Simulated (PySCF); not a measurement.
**TiIClF2 (SMILES [F][Ti]([F])([Cl])[I]) at 6 levels**

Aim: a comparison of 6 runs (HF/3-21G, HF/def2-SVP, M06-2X/STO-3G, PBE0/def2-SVP, MP2/def2-SVPD, CCSD/def2-SVP) of TiIClF2. Input form: a Python script.

The calculation is run with PySCF 2.14.0.

## (1) The system as given

TiIClF2: 5 atoms, total charge 0, spin state singlet. As SMILES, `[F][Ti]([F])([Cl])[I]`. The coordinates come from a PBE0-D4/def2-TZVP relaxation.

Bond lengths: F1–Ti2 1.734 Å, Ti2–F3 1.733 Å, Ti2–Cl4 2.169 Å, Ti2–I5 2.541 Å. Angles: F1–Ti2–F3 109.5°, F1–Ti2–Cl4 109.8°, F1–Ti2–I5 109.2°, F3–Ti2–Cl4 109.8°, F3–Ti2–I5 109.2°, Cl4–Ti2–I5 109.3°.

## (2) Energy and gradient at HF/3-21G (run 1)

input.py

```python
# [F][Ti]([F])([Cl])[I]
from pyscf import gto

system = gto.M(
    atom='''
F    0.012300  -0.319300   1.787800
Ti   0.069600  -0.142900   0.064200
F    1.459700  -0.971900  -0.556500
Cl  -1.732600  -0.964800  -0.819700
I    0.240900   2.325200  -0.517100
''',
    basis='3-21g',
    max_memory=1860,
    verbose=4,
    charge=0,
)

mf = system.RHF()
mf.conv_tol = 1e-10
mf.kernel()
if not mf.converged:
    mf = mf.newton().run(mf.mo_coeff, mf.mo_occ)

etot = mf.e_tot
print('Final energy', etot)
grad = mf.nuc_grad_method().kernel()
mf.analyze()
```

On the command line:

```bash
$ OMP_NUM_THREADS=1 python input.py
```

Standard output:

```text
PySCF version 2.14.0

[INPUT] num. atoms = 5
[INPUT] num. electrons = 110
[INPUT] charge = 0
[INPUT] spin (= nelec alpha-beta = 2S) = 0
[INPUT] symmetry False subgroup None
[INPUT] Mole.unit = angstrom
[INPUT] Symbol           X                Y                Z      unit          X                Y                Z       unit  Magmom
[INPUT]  1 F      0.012300000000  -0.319300000000   1.787800000000 AA    0.023243631332  -0.603389551574   3.378452365497 Bohr   0.0
[INPUT]  2 Ti     0.069600000000  -0.142900000000   0.064200000000 AA    0.131524938270  -0.270041863200   0.121320417197 Bohr   0.0
[INPUT]  3 F      1.459700000000  -0.971900000000  -0.556500000000 AA    2.758433224028  -1.836624820465  -1.051632588320 Bohr   0.0
[INPUT]  4 Cl    -1.732600000000  -0.964800000000  -0.819700000000 AA   -3.274139483421  -1.823207764980  -1.549008504306 Bohr   0.0
[INPUT]  5 I      0.240900000000   2.325200000000  -0.517100000000 AA    0.455235023408   4.393991184839  -0.977177379013 Bohr   0.0

[... 70 lines left out ...]
Two-electron Coulomb Energy =         4199.376144375376498
[... 10 lines left out ...]
MO #8   energy= -37.8422130364059  occ= 2
[... 8 lines left out ...]
MO #17  energy= -24.1802687746312  occ= 2
[... 8 lines left out ...]
MO #26  energy= -7.99586411156695  occ= 2
[... 8 lines left out ...]
MO #35  energy= -2.43778693231477  occ= 2
[... 8 lines left out ...]
MO #44  energy= -0.712272034788183 occ= 2
[... 8 lines left out ...]
MO #53  energy= -0.464715124310069 occ= 2
[... 8 lines left out ...]
MO #62  energy= 0.0751388654507293 occ= 0
[... 8 lines left out ...]
MO #71  energy= 0.585599455721605  occ= 0
[... 8 lines left out ...]
MO #80  energy= 1.73596865520581   occ= 0
[... 8 lines left out ...]
MO #89  energy= 3.78981771450025   occ= 0
[... 58 lines left out ...]
pop of  3 Cl 4py          0.00132
pop of  3 Cl 4pz          0.00144
pop of  4 I 1s            1.99999
pop of  4 I 2s            1.99995
pop of  4 I 3s            1.99975
pop of  4 I 4s            1.99872
pop of  4 I 5s            1.91676
pop of  4 I 6s            0.00880
pop of  4 I 2px           1.99998
pop of  4 I 2py           1.99998
pop of  4 I 2pz           1.99998
pop of  4 I 3px           1.99988
pop of  4 I 3py           1.99987
pop of  4 I 3pz           1.99988
pop of  4 I 4px           1.99935
pop of  4 I 4py           1.99927
pop of  4 I 4pz           1.99935
pop of  4 I 5px           1.91370
pop of  4 I 5py           1.60730
pop of  4 I 5pz           1.90925
pop of  4 I 6px           0.00218
pop of  4 I 6py           0.00205
pop of  4 I 6pz           0.00232
pop of  4 I 3dxy          2.00000
pop of  4 I 3dyz          1.99999
pop of  4 I 3dz^2         2.00000
pop of  4 I 3dxz          2.00000
pop of  4 I 3dx2-y2       1.99999
pop of  4 I 4dxy          1.99992
pop of  4 I 4dyz          1.99991
pop of  4 I 4dz^2         1.99995
pop of  4 I 4dxz          1.99999
pop of  4 I 4dx2-y2       1.99985
 ** Mulliken atomic charges  **
charge of    0F =     -0.45186
charge of    1Ti =      1.72491
charge of    2F =     -0.45180
charge of    3Cl =     -0.46332
charge of    4I =     -0.35793
Dipole moment(X, Y, Z, Debye):  0.77072,  0.02029,  0.46962
```

It took 8.7 s on 1 thread of Intel Xeon at 2.70GHz, shared host; peak memory 0.18 GiB.

## (3) Energy and forces at HF/def2-SVP (core potential) (run 2)

job.py

```python
# [F][Ti]([F])([Cl])[I]
from pyscf import gto, scf

mol = gto.M(
    atom='''
F      0.023244    -0.603390     3.378452
Ti     0.131525    -0.270042     0.121320
F      2.758433    -1.836625    -1.051633
Cl    -3.274139    -1.823208    -1.549009
I      0.455235     4.393991    -0.977177
''',
    unit='bohr',
    basis='def2-svp',
    verbose=3,
    ecp={'I': 'def2-svp'},
    max_memory=1860,
)

hf = scf.RHF(mol)
hf.conv_tol = 1e-10
hf.kernel()
if not hf.converged:
    hf = hf.newton().run(hf.mo_coeff, hf.mo_occ)

e_tot = hf.e_tot
print('Final energy', e_tot)
grad = hf.nuc_grad_method().kernel()
hf.analyze()
```

On the command line:

```bash
$ OMP_NUM_THREADS=1 python job.py
```

Standard output:

```text
converged SCF energy = -1803.24894598301
[... 13 lines left out ...]
MO #4   energy= -26.3210958145828  occ= 2
[... 8 lines left out ...]
MO #13  energy= -7.75888637120065  occ= 2
[... 8 lines left out ...]
MO #22  energy= -2.29720899800831  occ= 2
[... 8 lines left out ...]
MO #31  energy= -0.716684909303087 occ= 2
[... 8 lines left out ...]
MO #40  energy= -0.407976792820808 occ= 2
[... 8 lines left out ...]
MO #49  energy= 0.276860094639456  occ= 0
[... 8 lines left out ...]
MO #58  energy= 0.600590610923355  occ= 0
[... 8 lines left out ...]
MO #67  energy= 1.03375729330479   occ= 0
[... 8 lines left out ...]
MO #76  energy= 1.4046210025138    occ= 0
[... 8 lines left out ...]
MO #85  energy= 1.85210566023684   occ= 0
[... 8 lines left out ...]
MO #94  energy= 3.47255319386811   occ= 0
[... 8 lines left out ...]
MO #103 energy= 56.510852405423    occ= 0
[... 6 lines left out ...]
Dipole moment(X, Y, Z, Debye): -0.24115,  0.60868, -0.31897
```

It took 36 s on 1 thread of Intel Xeon at 2.70GHz, shared host; peak memory 0.23 GiB.

Runs 3 to 5 aren't shown in full; the table further down has their settings and results.

## (4) A single-point energy at CCSD/def2-SVP (core potential) (run 6)

run.py

```python
from pyscf import gto, cc

mol = gto.M(
    atom=[
    ('F', (0.012300, -0.319300, 1.787800)),
    ('Ti', (0.069600, -0.142900, 0.064200)),
    ('F', (1.459700, -0.971900, -0.556500)),
    ('Cl', (-1.732600, -0.964800, -0.819700)),
    ('I', (0.240900, 2.325200, -0.517100)),
],
    spin=0,
    max_memory=1860,
    basis='def2-svp',
    ecp={'I': 'def2-svp'},
    verbose=3,
)

mf = mol.RHF()
mf.conv_tol = 1e-10
mf.kernel()
if not mf.converged:
    mf = mf.newton().run(mf.mo_coeff, mf.mo_occ)

mycc = cc.CCSD(mf, frozen=16)
mycc.kernel()
e_tot = mycc.e_tot
print('E(%s) = %.9f' % ('CCSD', e_tot))
dip = mf.dip_moment()
pop, q = mf.mulliken_pop()
```

On the command line:

```bash
$ OMP_NUM_THREADS=1 python run.py
```

Standard output:

```text
converged SCF energy = -1803.24894598293
E(CCSD) = -1804.19816595574  E_corr = -0.9492199728052813
E(CCSD) = -1804.198165956
Dipole moment(X, Y, Z, Debye): -0.24115,  0.60868, -0.31897
 ** Mulliken pop  **
pop of  0 F 1s            1.99160
pop of  0 F 2s            1.11750
pop of  0 F 3s            0.85291
pop of  0 F 2px           1.11813
pop of  0 F 2py           1.11262
pop of  0 F 2pz           1.08358
pop of  0 F 3px           0.74828
pop of  0 F 3py           0.74590
pop of  0 F 3pz           0.71247
pop of  0 F 3dxy          0.00003
pop of  0 F 3dyz          0.00130
pop of  0 F 3dz^2         0.00179
pop of  0 F 3dxz          0.00125
pop of  0 F 3dx2-y2       0.00003
pop of  1 Ti 1s           1.99994
pop of  1 Ti 2s           1.99980
pop of  1 Ti 3s           2.01522
pop of  1 Ti 4s           0.30547
pop of  1 Ti 5s          -0.04299
pop of  1 Ti 2px          1.99949
pop of  1 Ti 2py          1.99952
pop of  1 Ti 2pz          1.99940
pop of  1 Ti 3px          2.01728
pop of  1 Ti 3py          2.01590
pop of  1 Ti 3pz          2.01998
pop of  1 Ti 4px          0.14666
pop of  1 Ti 4py          0.25389
pop of  1 Ti 4pz          0.11949
pop of  1 Ti 3dxy         0.17825
pop of  1 Ti 3dyz         0.13403
pop of  1 Ti 3dz^2        0.22868
pop of  1 Ti 3dxz         0.15511
pop of  1 Ti 3dx2-y2      0.23311
pop of  1 Ti 4dxy         0.15361
pop of  1 Ti 4dyz         0.16272
pop of  1 Ti 4dz^2        0.13317
pop of  1 Ti 4dxz         0.15940
pop of  1 Ti 4dx2-y2      0.22143
pop of  1 Ti 4f-3         0.01021
pop of  1 Ti 4f-2         0.00839
pop of  1 Ti 4f-1         0.01147
pop of  1 Ti 4f+0         0.01611
pop of  1 Ti 4f+1         0.01480
pop of  1 Ti 4f+2         0.00732
pop of  1 Ti 4f+3         0.00982
pop of  2 F 1s            1.99160
pop of  2 F 2s            1.11750
pop of  2 F 3s            0.85290
pop of  2 F 2px           1.09429
pop of  2 F 2py           1.10512
pop of  2 F 2pz           1.11494
pop of  2 F 3px           0.72470
pop of  2 F 3py           0.73806
pop of  2 F 3pz           0.74383
pop of  2 F 3dxy          0.00118
pop of  2 F 3dyz          0.00048
pop of  2 F 3dz^2         0.00059
pop of  2 F 3dxz          0.00101
pop of  2 F 3dx2-y2       0.00114
pop of  3 Cl 1s           1.99948
pop of  3 Cl 2s           1.99171
pop of  3 Cl 3s           1.21100
pop of  3 Cl 4s           0.73471
pop of  3 Cl 2px          1.98007
pop of  3 Cl 2py          1.98080
pop of  3 Cl 2pz          1.98093
pop of  3 Cl 3px          0.68032
pop of  3 Cl 3py          0.70041
pop of  3 Cl 3pz          0.70618
pop of  3 Cl 4px          1.02363
pop of  3 Cl 4py          1.11617
pop of  3 Cl 4pz          1.12448
pop of  3 Cl 3dxy         0.00431
pop of  3 Cl 3dyz         0.00153
pop of  3 Cl 3dz^2        0.00214
pop of  3 Cl 3dxz         0.00439
pop of  3 Cl 3dx2-y2      0.00407
pop of  4 I 4s            1.82637
pop of  4 I 5s            0.21899
pop of  4 I 6s            1.22169
pop of  4 I 7s            0.65962
pop of  4 I 4px           0.97324
pop of  4 I 4py           0.98022
pop of  4 I 4pz           0.97333
pop of  4 I 5px           1.04564
pop of  4 I 5py           1.03623
pop of  4 I 5pz           1.04551
pop of  4 I 6px           0.90038
pop of  4 I 6py           0.80378
pop of  4 I 6pz           0.89928
pop of  4 I 7px           0.94483
pop of  4 I 7py           0.60577
pop of  4 I 7pz           0.93443
pop of  4 I 4dxy          1.96402
pop of  4 I 4dyz          1.96392
pop of  4 I 4dz^2         1.96458
pop of  4 I 4dxz          1.96497
pop of  4 I 4dx2-y2       1.96386
pop of  4 I 5dxy          0.04078
pop of  4 I 5dyz          0.04181
pop of  4 I 5dz^2         0.03844
pop of  4 I 5dxz          0.03541
pop of  4 I 5dx2-y2       0.04516
 ** Mulliken atomic charges  **
charge of    0F =     -0.48739
charge of    1Ti =      1.31331
charge of    2F =     -0.48734
charge of    3Cl =     -0.24630
charge of    4I =     -0.09226
```

Run time: 84 s. Hardware: 1 thread of Intel Xeon at 2.70GHz, shared host; peak memory 0.79 GiB.

## (5) The series

```tsv
run	level	core potential	integration grid	frozen core orbitals	energy (Eh)	dipole moment (D) of the reference	HOMO energy (eV)	LUMO energy (eV)	wall time
1	HF/3-21G	–	–	–	-8386.910897	0.90	-11.13	-0.67	8.7 s
2	HF/def2-SVP (core potential)	def2-svp	–	–	-1803.248946	0.73	-11.02	-0.29	36 s
3	M06-2X/STO-3G	–	5	–	-8346.245420	2.27	-6.73	2.84	42 s
4	PBE0/def2-SVP (core potential)	def2-svp	5	–	-1806.381639	0.57	-8.43	-3.73	1.8 min
5	MP2/def2-SVPD (core potential)	def2-svp	–	16	-1804.285380	0.66	-11.00	-0.25	2.4 min
6	CCSD/def2-SVP (core potential)	def2-svp	–	16	-1804.198166	0.73	-11.02	-0.29	84 s
```

## (6) Summary of results

| quantity | value |
| --- | --- |
| run 6: total energy | -1804.19817 Eh |
| run 6: dipole moment (Hartree–Fock density) | 0.73 D |
| run 6: HOMO energy (Hartree–Fock orbitals) | -11.02 eV |
| run 6: LUMO energy (Hartree–Fock orbitals) | -0.29 eV |
| run 6: HOMO–LUMO gap (Hartree–Fock orbitals) | 10.73 eV |
| run 6: correlation energy (16 core orbitals frozen) | -949.2 mEh |
| run 6: T1 diagnostic | 0.021 |

Among the runs that give it from their own density at one geometry, the dipole moment runs from 0.57 D (PBE0/def2-SVP) to 2.27 D (M06-2X/STO-3G). The two ends differ in method and basis and treatment of relativity. Exact exchange widens orbital gaps. Totals of different functionals can't be ranked against each other. Some runs of one species differ in core potentials or relativity; totals across that change don't compare. In run 3 the basis is minimal, so dipoles, gaps and forces are rough. In runs 1, 3 relativity is left out where basis or elements ask for it. All runs together took 7 min, the longest 2.4 min.
